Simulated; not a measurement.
**C2H3FGe (SMILES C#[C][GeH2][F]) at HF/3-21G**

Aim: the vertical singlet–triplet gap of C2H3FGe at HF/3-21G, from 2 runs. 

The results are computed with an electronic-structure code.

63 further runs of the same task are left out: 63 set aside as unsound or not needed. Runs told in other sessions of the task aren't counted.

**1. Starting point**

The species is C2H3FGe (7 atoms), meant as a singlet with charge 0. As SMILES, `C#[C][GeH2][F]`. The shape is that of a PBE0-D4/def2-TZVP optimisation.

Bond lengths: C1–C2 1.205 Å, C2–Ge3 1.891 Å, Ge3–F4 1.737 Å, C1–H5 1.066 Å, Ge3–H6 1.530 Å, Ge3–H7 1.530 Å. Angles: C1–C2–Ge3 178.5°, C2–Ge3–F4 106.8°, C2–C1–H5 179.5°, C2–Ge3–H6 111.0°, C2–Ge3–H7 111.0°, F4–Ge3–H6 106.5°, F4–Ge3–H7 106.5°, H6–Ge3–H7 114.4°.

**2. The energy at HF/3-21G**

File in.yaml:

```yaml
crystal:
  periodic: [false, false, false]
  atoms:
    - symbol: C
      position_ang: [1.589600, -1.011400, 0.749400]
    - symbol: C
      position_ang: [0.653200, -0.399300, 0.302800]
    - symbol: Ge
      position_ang: [-0.795200, 0.603200, -0.384600]
    - symbol: F
      position_ang: [-1.928600, -0.538300, -1.040400]
    - symbol: H
      position_ang: [2.414700, -1.560800, 1.142300]
    - symbol: H
      position_ang: [-1.525800, 1.349500, 0.733200]
    - symbol: H
      position_ang: [-0.346600, 1.489200, -1.548300]
basis:
  gaussian:
    orbitals: 3-21G-spherical.json
hamiltonian:
  xc: hf
accuracy: high
output: {orbitals: {seedname: orbitals}}
```

The basis set 3-21G is read from a file made from the Basis Set Exchange's data (not shown).

The run is started by

```
$ dft run in.yaml --threads 1 --pin off --max-ram 2610MiB --events-out events.jsonl --progress --plain --runs-dir runs
```

Output:

```text
Warning: RAYON_NUM_THREADS=1 ignored (pool sized by the plan → 1); use --threads N
Functional definition: HF
  name "HF"
  exchange = exact_x
  correlation = 0
1061 factors; integrals over basis functions are off by at most 8.9e-9 eV
mean field evaluation 1: about -60986.1885 eV, gradient 3.1e1 eV
mean field evaluation 2: about -60986.5051 eV, gradient 3.1e1 eV
mean field evaluation 4: about -60988.6922 eV, gradient 2.3e0 eV
mean field evaluation 8: about -60988.7228 eV, gradient 1.6e-1 eV
mean field evaluation 16: about -60988.7230 eV, gradient 6.8e-8 eV
mean field -60988.72296646 eV, -2241.2942293764 hartree, gradient 6.8e-8 eV, S^2 0.000000; 0 other end points of the search recorded, 0 dependent functions left out
reference -60988.72296646 eV, -2241.2942293764 hartree; 28, 28 occupied and 27, 27 virtual orbitals, 1061 factors
Total energy: -60988.72296646 eV, -2241.2942293764 hartree
```

It took 0.32 s on 1 thread of AMD EPYC 9R45 (Zen 5), shared host; peak memory 0.13 GiB.

**3. The triplet at the same level**

File input.yaml:

```yaml
basis:
  gaussian: {orbitals: 3-21G-spherical.json}
crystal:
  periodic: [false, false, false]
  atoms:
    - symbol: C
      position_ang: [1.589600, -1.011400, 0.749400]
    - symbol: C
      position_ang: [0.653200, -0.399300, 0.302800]
    - symbol: Ge
      position_ang: [-0.795200, 0.603200, -0.384600]
    - symbol: F
      position_ang: [-1.928600, -0.538300, -1.040400]
    - symbol: H
      position_ang: [2.414700, -1.560800, 1.142300]
    - symbol: H
      position_ang: [-1.525800, 1.349500, 0.733200]
    - symbol: H
      position_ang: [-0.346600, 1.489200, -1.548300]
hamiltonian: {xc: hf}
output: {orbitals: {seedname: orbitals}}
magnetization: {spin_polarized: true, initial_magnetization: 2}
accuracy: high
```

The basis set 3-21G is read from a file made from the Basis Set Exchange's data (not shown).

The run is started by

```
$ dft run input.yaml --threads 1 --pin off --max-ram 2610MiB --events-out events.jsonl --progress --plain --runs-dir runs
```

Output, shortened:

```text
Warning: RAYON_NUM_THREADS=1 ignored (pool sized by the plan → 1); use --threads N
[... 2 set-up lines as earlier in the session ...]
[...]
1061 factors; integrals over basis functions are off by at most 8.9e-9 eV
[...]
mean field -60983.97902606 eV, -2241.1198927822 hartree, gradient 3.9e-8 eV, S^2 2.015845; 5 other end points of the search recorded, 0 dependent functions left out
reference -60983.97902606 eV, -2241.1198927822 hartree; 29, 27 occupied and 26, 28 virtual orbitals, 1061 factors
Total energy: -60983.97902606 eV, -2241.1198927822 hartree
```

It took 2.2 s on 1 thread of AMD EPYC 9R45 (Zen 5), shared host; peak memory 0.18 GiB.

**4. Summary of results**

Level: HF/3-21G.

```
                                        quantity           value
                           singlet: total energy  -2241.29423 Eh
                            singlet: HOMO energy       -11.30 eV
                            singlet: LUMO energy         3.22 eV
                          singlet: HOMO–LUMO gap        14.53 eV
                           triplet: total energy  -2241.11989 Eh
     triplet: HOMO energy (highest over α and β)        -6.36 eV
      triplet: LUMO energy (lowest over α and β)         0.05 eV
                                   triplet: ⟨S²⟩           2.016
vertical energy of the triplet above the singlet        4.744 eV
```

In words: At this shape the triplet lies 4.74 eV (109 kcal/mol) above the singlet.
